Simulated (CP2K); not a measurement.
# PM6 run of CH2Cl2OSi (SMILES O=C[SiH](Cl)Cl)

What is the energy difference between two shapes of CH2Cl2OSi at PM6? Input form: an ASE script.

The calculation is run with CP2K 2026.2.

2 further runs of the same task are left out: 1 that didn't finish, 1 set aside as unsound or not needed.

### Step 1. The structure to begin with

The species is CH2Cl2OSi (7 atoms), meant as a singlet with charge 0. As SMILES, `O=C[SiH](Cl)Cl`. Geometry: relaxed at GFN2-xTB. This is one conformer, not always the lowest.

Bond lengths: O1–C2 1.202 Å, C2–Si3 1.941 Å, Si3–Cl4 2.003 Å, Si3–Cl5 2.003 Å, C2–H6 1.110 Å, Si3–H7 1.455 Å. Angles: O1–C2–Si3 122.7°, C2–Si3–Cl4 108.0°, C2–Si3–Cl5 108.0°, Cl4–Si3–Cl5 111.0°, O1–C2–H6 119.4°, Si3–C2–H6 117.9°, C2–Si3–H7 108.4°, Cl4–Si3–H7 110.7°, Cl5–Si3–H7 110.6°.

### Step 2. Energy and forces at PM6

File job.py:

```python
import numpy as np
from ase import Atoms
from ase.calculators.cp2k import CP2K

atoms = Atoms(['O', 'C', 'Si', 'Cl', 'Cl', 'H', 'H'],
              positions=[(-1.731880, 0.465100, 1.008100),
                         (-0.546750, 0.265670, 1.019630),
                         (0.457890, -0.175050, -0.581110),
                         (-0.282150, -1.881770, -1.324790),
                         (0.238580, 1.330010, -1.884460),
                         (0.007200, 0.332870, 1.978660),
                         (1.857100, -0.336810, -0.216030)])
atoms.set_cell([13.6, 13.2, 13.9])
atoms.center()
template = """
&FORCE_EVAL
    METHOD Quickstep
    &DFT
        # Quickstep
        &QS
            METHOD PM6
            EPS_DEFAULT 1.0E-10
            &SE
                &COULOMB
                    CUTOFF [angstrom] 50
                    RC_RANGE [angstrom] 0
                &END COULOMB
                &EXCHANGE
                    CUTOFF [angstrom] 50
                    RC_RANGE [angstrom] 0
                &END EXCHANGE
            &END SE
        &END QS
        &POISSON
            PERIODIC NONE
            POISSON_SOLVER ANALYTIC
        &END POISSON
        &SCF
            SCF_GUESS ATOMIC
            EPS_SCF 1.0E-07
            MAX_SCF 30
            &OT
                MINIMIZER DIIS
                PRECONDITIONER FULL_SINGLE_INVERSE
            &END OT
            &OUTER_SCF
                EPS_SCF 1.0E-07
                MAX_SCF 10
            &END OUTER_SCF
        &END SCF
        # extra output
        &PRINT
            &MOMENTS
                PERIODIC F
                REFERENCE COM
                MAX_MOMENT 1
            &END MOMENTS
            &MO_CUBES
                NLUMO 3
                NHOMO -1
                WRITE_CUBE F
            &END MO_CUBES
            &HIRSHFELD OFF
            &END HIRSHFELD
        &END PRINT
    &END DFT
    # atoms, cell and kinds
    &SUBSYS
    &END SUBSYS
&END FORCE_EVAL
"""
cp2k = CP2K(command="cp2k.psmp -s", label="mol", inp=template, basis_set=None, basis_set_file=None, potential_file=None, pseudo_potential=None, xc=None, cutoff=None, max_scf=None, charge=None, uks=False,
            force_eval_method=None, print_level="LOW", poisson_solver=None, stress_tensor=False)
atoms.calc = cp2k
e = atoms.get_potential_energy()
f = atoms.get_forces()
print(f"energy = {e:.6f} eV")
print("forces (eV/angstrom):")
for s, v in zip(atoms.get_chemical_symbols(), f):
    print(f"{s:2s} {v[0]:10.5f} {v[1]:10.5f} {v[2]:10.5f}")
```

Launch:

```
$ OMP_NUM_THREADS=1 python job.py
```

Standard output:

```text
energy = -1024.793184 eV
forces (eV/angstrom):
O    -1.25959    0.26756    0.31187
C     1.15996   -0.35247   -0.90303
Si    0.06119    0.08065    0.52754
Cl   -0.05236   -0.32011    0.00649
Cl    0.04668    0.30711   -0.10658
H     0.13724    0.00683    0.17379
H    -0.09311    0.01043   -0.01009
```

mol.out:

```text
CP2K| version string:                                       CP2K version 2026.2
 CP2K| Input file name                                                   mol.inp

 GLOBAL| Basis set file name                                           BASIS_SET
 GLOBAL| Potential file name                                           POTENTIAL
 GLOBAL| Coordinate file name                                      __STD_INPUT__
 GLOBAL| Method name                                                        CP2K
 GLOBAL| Project name                                                        mol
 GLOBAL| Run type                                                   ENERGY_FORCE
 GLOBAL| FFT library                                                       FFTW3
 GLOBAL| Diagonalization library                                       ScaLAPACK
 GLOBAL| Global print level                                                  LOW
 GLOBAL| Total number of message passing processes                             1
 GLOBAL| Number of threads for this process                                    1
 GLOBAL| CPU model name            Intel(R) Xeon(R) Platinum 8375C CPU @ 2.90GHz

 GENERATE|  Preliminary Number of Bonds generated:                             0
 GENERATE|  Achieved consistency in connectivity generation.

 *** WARNING in qs_kind_types.F:2264 :: Information provided in the input ***
 *** file regarding BASIS for KIND <O> will be ignored!                   ***

 *** WARNING in qs_kind_types.F:2264 :: Information provided in the input ***
 *** file regarding BASIS for KIND <C> will be ignored!                   ***

 *** WARNING in qs_kind_types.F:2264 :: Information provided in the input ***
 *** file regarding BASIS for KIND <Si> will be ignored!                  ***

 *** WARNING in qs_kind_types.F:2264 :: Information provided in the input ***
 *** file regarding BASIS for KIND <Cl> will be ignored!                  ***

 *** WARNING in qs_kind_types.F:2264 :: Information provided in the input ***
 *** file regarding BASIS for KIND <H> will be ignored!                   ***

                                   2008 - 2015

 SEMIEMPIRICAL|                             Coulomb Integral cutoff/taper values
 SEMIEMPIRICAL| Cutoff [a.u.]                                             94.486
 SEMIEMPIRICAL| Taper  [a.u.]                                             94.486
 SEMIEMPIRICAL| Range  [a.u.]                                              0.000

 SEMIEMPIRICAL|                            Exchange Integral cutoff/taper values
 SEMIEMPIRICAL| Cutoff [a.u.]                                             94.486
 SEMIEMPIRICAL| Taper  [a.u.]                                             94.486
 SEMIEMPIRICAL| Range  [a.u.]                                              0.000

 TOTAL NUMBERS AND MAXIMUM NUMBERS

  Total number of            - Atomic kinds:                                   5
                             - Atoms:                                          7
                             - Shell sets:                                    15
                             - Shells:                                        15
                             - Primitive Cartesian functions:                 90
                             - Cartesian basis functions:                     40
                             - Spherical basis functions:                     37

  Maximum angular momentum of the orbital basis functions:                     2

 SCF PARAMETERS         Density guess:                                    ATOMIC
                        --------------------------------------------------------
                        max_scf:                                              30
                        max_scf_history:                                       0
                        max_diis:                                              4
                        --------------------------------------------------------
                        eps_scf:                                        1.00E-07
                        eps_scf_history:                                0.00E+00
                        eps_diis:                                       0.00E+00
                        eps_eigval:                                     1.00E-05
                        --------------------------------------------------------
                        level_shift [a.u.]:                             0.000000
                        --------------------------------------------------------
                        Outer loop SCF in use
                        No variables optimised in outer loop
                        eps_scf                                         1.00E-07
                        max_scf                                               10
                        No outer loop optimization
                        step_size                                       5.00E-01

 Extrapolation method: initial_guess

 Number of electrons:                                                         30
 Number of occupied orbitals:                                                 15
 Number of molecular orbitals:                                                15

 Number of orbital functions:                                                 37
 Number of independent orbital functions:                                     37

 SCF WAVEFUNCTION OPTIMIZATION

  ----------------------------------- OT ---------------------------------------
  Minimizer      : DIIS                : direct inversion
                                         in the iterative subspace
                                         using   7 DIIS vectors
                                         safer DIIS on
  Preconditioner : FULL_SINGLE_INVERSE : inversion of
                                         H + eS - 2*(Sc)(c^T*H*c+const)(Sc)^T
  Precond_solver : DEFAULT
  stepsize       :    0.08000000                  energy_gap     :    0.08000000
  eps_taylor     :   0.10000E-15                  max_taylor     :             4
  ----------------------------------- OT ---------------------------------------

  Step     Update method      Time    Convergence         Total energy    Change
  ------------------------------------------------------------------------------
     1 OT DIIS     0.80E-01    0.0     0.23281842       -34.1619885657 -3.42E+01
     2 OT DIIS     0.80E-01    0.0     0.14565250       -35.7642537523 -1.60E+00
     3 OT DIIS     0.80E-01    0.0     0.11399900       -36.4143267539 -6.50E-01
     4 OT DIIS     0.80E-01    0.0     0.08072063       -36.9361135863 -5.22E-01
     5 OT DIIS     0.80E-01    0.0     0.05869879       -37.2336306008 -2.98E-01
     6 OT DIIS     0.80E-01    0.0     0.04019057       -37.4498265693 -2.16E-01
     7 OT DIIS     0.80E-01    0.0     0.02812949       -37.5520909848 -1.02E-01
     8 OT DIIS     0.80E-01    0.0     0.01743622       -37.6088069926 -5.67E-02
     9 OT DIIS     0.80E-01    0.0     0.01331871       -37.6267654644 -1.80E-02
    10 OT DIIS     0.80E-01    0.0     0.01005391       -37.6418144567 -1.50E-02
    11 OT DIIS     0.80E-01    0.0     0.00698512       -37.6488079269 -6.99E-03
    12 OT DIIS     0.80E-01    0.0     0.00499933       -37.6531153555 -4.31E-03
    13 OT DIIS     0.80E-01    0.0     0.00363047       -37.6566757351 -3.56E-03
    14 OT DIIS     0.80E-01    0.0     0.00273544       -37.6580114205 -1.34E-03
    15 OT DIIS     0.80E-01    0.0     0.00211653       -37.6588616100 -8.50E-04
    16 OT DIIS     0.80E-01    0.0     0.00152758       -37.6595331144 -6.72E-04
    17 OT DIIS     0.80E-01    0.0     0.00112587       -37.6598990327 -3.66E-04
    18 OT DIIS     0.80E-01    0.0     0.00090686       -37.6600855815 -1.87E-04
    19 OT DIIS     0.80E-01    0.0     0.00068068       -37.6602392650 -1.54E-04
    20 OT DIIS     0.80E-01    0.0     0.00056425       -37.6603117601 -7.25E-05
    21 OT DIIS     0.80E-01    0.0     0.00043717       -37.6603765728 -6.48E-05
    22 OT DIIS     0.80E-01    0.0     0.00033919       -37.6604156507 -3.91E-05
    23 OT DIIS     0.80E-01    0.0     0.00025999       -37.6604355062 -1.99E-05
    24 OT DIIS     0.80E-01    0.0     0.00019212       -37.6604461374 -1.06E-05
    25 OT DIIS     0.80E-01    0.0     0.00015016       -37.6604508107 -4.67E-06
    26 OT DIIS     0.80E-01    0.0     0.00012345       -37.6604532299 -2.42E-06
    27 OT DIIS     0.80E-01    0.0     0.00010326       -37.6604546956 -1.47E-06
    28 OT DIIS     0.80E-01    0.0     0.00008696       -37.6604556971 -1.00E-06
    29 OT DIIS     0.80E-01    0.0     0.00007067       -37.6604564951 -7.98E-07
    30 OT DIIS     0.80E-01    0.0     0.00005901       -37.6604569469 -4.52E-07

  Leaving inner SCF loop after reaching    30 steps.

  Core-core repulsion energy [eV]:                           1736.40850057220837
  Core Hamiltonian energy [eV]:                             -1645.79507866392646
  Two-electron integral energy [eV]:                        -2230.81314420616491
  Electronic energy [eV]:                                   -2761.20165076700914

  Total energy [eV]:                                        -1024.79315019480055

  Atomic reference energy [eV]:                              1020.79614537695431
  Heat of formation [kcal/mol]:                               -92.17312808913353

  outer SCF iter =    1 RMS gradient =   0.59E-04 energy =        -37.6604569469

  ----------------------------------- OT ---------------------------------------
  Minimizer      : DIIS                : direct inversion
                                         in the iterative subspace
                                         using   7 DIIS vectors
                                         safer DIIS on
  Preconditioner : FULL_SINGLE_INVERSE : inversion of
                                         H + eS - 2*(Sc)(c^T*H*c+const)(Sc)^T
  Precond_solver : DEFAULT
  stepsize       :    0.08000000                  energy_gap     :    0.08000000
  eps_taylor     :   0.10000E-15                  max_taylor     :             4
  ----------------------------------- OT ---------------------------------------

  Step     Update method      Time    Convergence         Total energy    Change
  ------------------------------------------------------------------------------
     1 OT DIIS     0.80E-01    0.0     0.00006982       -37.6604572601 -3.13E-07
     2 OT DIIS     0.80E-01    0.0     0.00005728       -37.6604574559 -1.96E-07
     3 OT DIIS     0.80E-01    0.0     0.00003339       -37.6604578303 -3.74E-07
     4 OT DIIS     0.80E-01    0.0     0.00002310       -37.6604579946 -1.64E-07
     5 OT DIIS     0.80E-01    0.0     0.00001413       -37.6604581126 -1.18E-07
     6 OT DIIS     0.80E-01    0.0     0.00000850       -37.6604581601 -4.75E-08
     7 OT DIIS     0.80E-01    0.0     0.00000500       -37.6604581754 -1.53E-08
     8 OT DIIS     0.80E-01    0.0     0.00000285       -37.6604581806 -5.15E-09
     9 OT DIIS     0.80E-01    0.0     0.00000217       -37.6604581815 -9.58E-10
    10 OT DIIS     0.80E-01    0.0     0.00000113       -37.6604581824 -8.72E-10
    11 OT DIIS     0.80E-01    0.0     0.00000060       -37.6604581826 -2.11E-10
    12 OT DIIS     0.80E-01    0.0     0.00000030       -37.6604581827 -5.56E-11
    13 OT DIIS     0.80E-01    0.0     0.00000023       -37.6604581827 -6.43E-12
    14 OT DIIS     0.80E-01    0.0     0.00000016       -37.6604581827 -4.04E-12
    15 OT DIIS     0.80E-01    0.0     0.00000010       -37.6604581827 -2.55E-12
    16 OT DIIS     0.80E-01    0.0     0.00000006       -37.6604581827 -2.12E-12

  *** SCF run converged in    16 steps ***

  Core-core repulsion energy [eV]:                           1736.40850057220837
  Core Hamiltonian energy [eV]:                             -1645.76815208082212
  Two-electron integral energy [eV]:                        -2230.86706462930761
  Electronic energy [eV]:                                   -2761.20168439547615

  Total energy [eV]:                                        -1024.79318382326755

  Atomic reference energy [eV]:                              1020.79614537695431
  Heat of formation [kcal/mol]:                               -92.17390358006610

  outer SCF iter =    2 RMS gradient =   0.64E-07 energy =        -37.6604581827
  outer SCF loop converged in   2 iterations or   46 steps

 SE_DIPOLE| Dipole type                                             non-periodic
 SE_DIPOLE| Moment [a.u.]          -1.19807861       0.18295019      -0.10199307
 SE_DIPOLE| Moment [Debye]         -3.04521178       0.46501296      -0.25924050
 SE_DIPOLE| Derivative [a.u.]       0.00000000       0.00000000       0.00000000

 *** WARNING in qs_scf_post_se.F:140 :: Printing of MO cube files not ***
 *** implemented for Semi-Empirical method.                           ***

 ENERGY| Total FORCE_EVAL ( QS ) energy [hartree]            -37.660458182701852

 -------------------------------------------------------------------------------
 -                                                                             -
 -                                T I M I N G                                  -
 -                                                                             -
 -------------------------------------------------------------------------------
 SUBROUTINE                       CALLS  ASD         SELF TIME        TOTAL TIME
                                MAXIMUM       AVERAGE  MAXIMUM  AVERAGE  MAXIMUM
 CP2K                                 1  1.0    0.077    0.077    0.482    0.482
 qs_forces                            1  2.0    0.000    0.000    0.391    0.391
 qs_energies                          1  3.0    0.000    0.000    0.387    0.387
 scf_env_do_scf                       1  4.0    0.000    0.000    0.383    0.383
 scf_env_do_scf_inner_loop           46  5.0    0.003    0.003    0.367    0.367
 qs_scf_new_mos                      46  6.0    0.000    0.000    0.320    0.320
 qs_scf_loop_do_ot                   46  7.0    0.000    0.000    0.320    0.320
 ot_scf_mini                         46  8.0    0.001    0.001    0.304    0.304
 dbcsr_multiply_generic             846 11.1    0.016    0.016    0.267    0.267
 ot_mini                             46  9.0    0.000    0.000    0.195    0.195
 qs_ot_get_derivative                46 10.0    0.000    0.000    0.161    0.161
 make_m2s                          1692 12.1    0.009    0.009    0.127    0.127
 qs_ot_get_derivative_diag           29 11.0    0.001    0.001    0.091    0.091
 qs_ot_get_p                         48  8.9    0.000    0.000    0.080    0.080
 make_images                       1692 13.1    0.017    0.017    0.079    0.079
 -------------------------------------------------------------------------------

 -------------------------------------------------------------------------------
```

Wall time 2.3 s (1 thread of Intel Xeon Platinum 8375C at 2.90GHz (Ice Lake), shared host); peak memory 0.18 GiB.

(Part 1 of 2 ends here.)
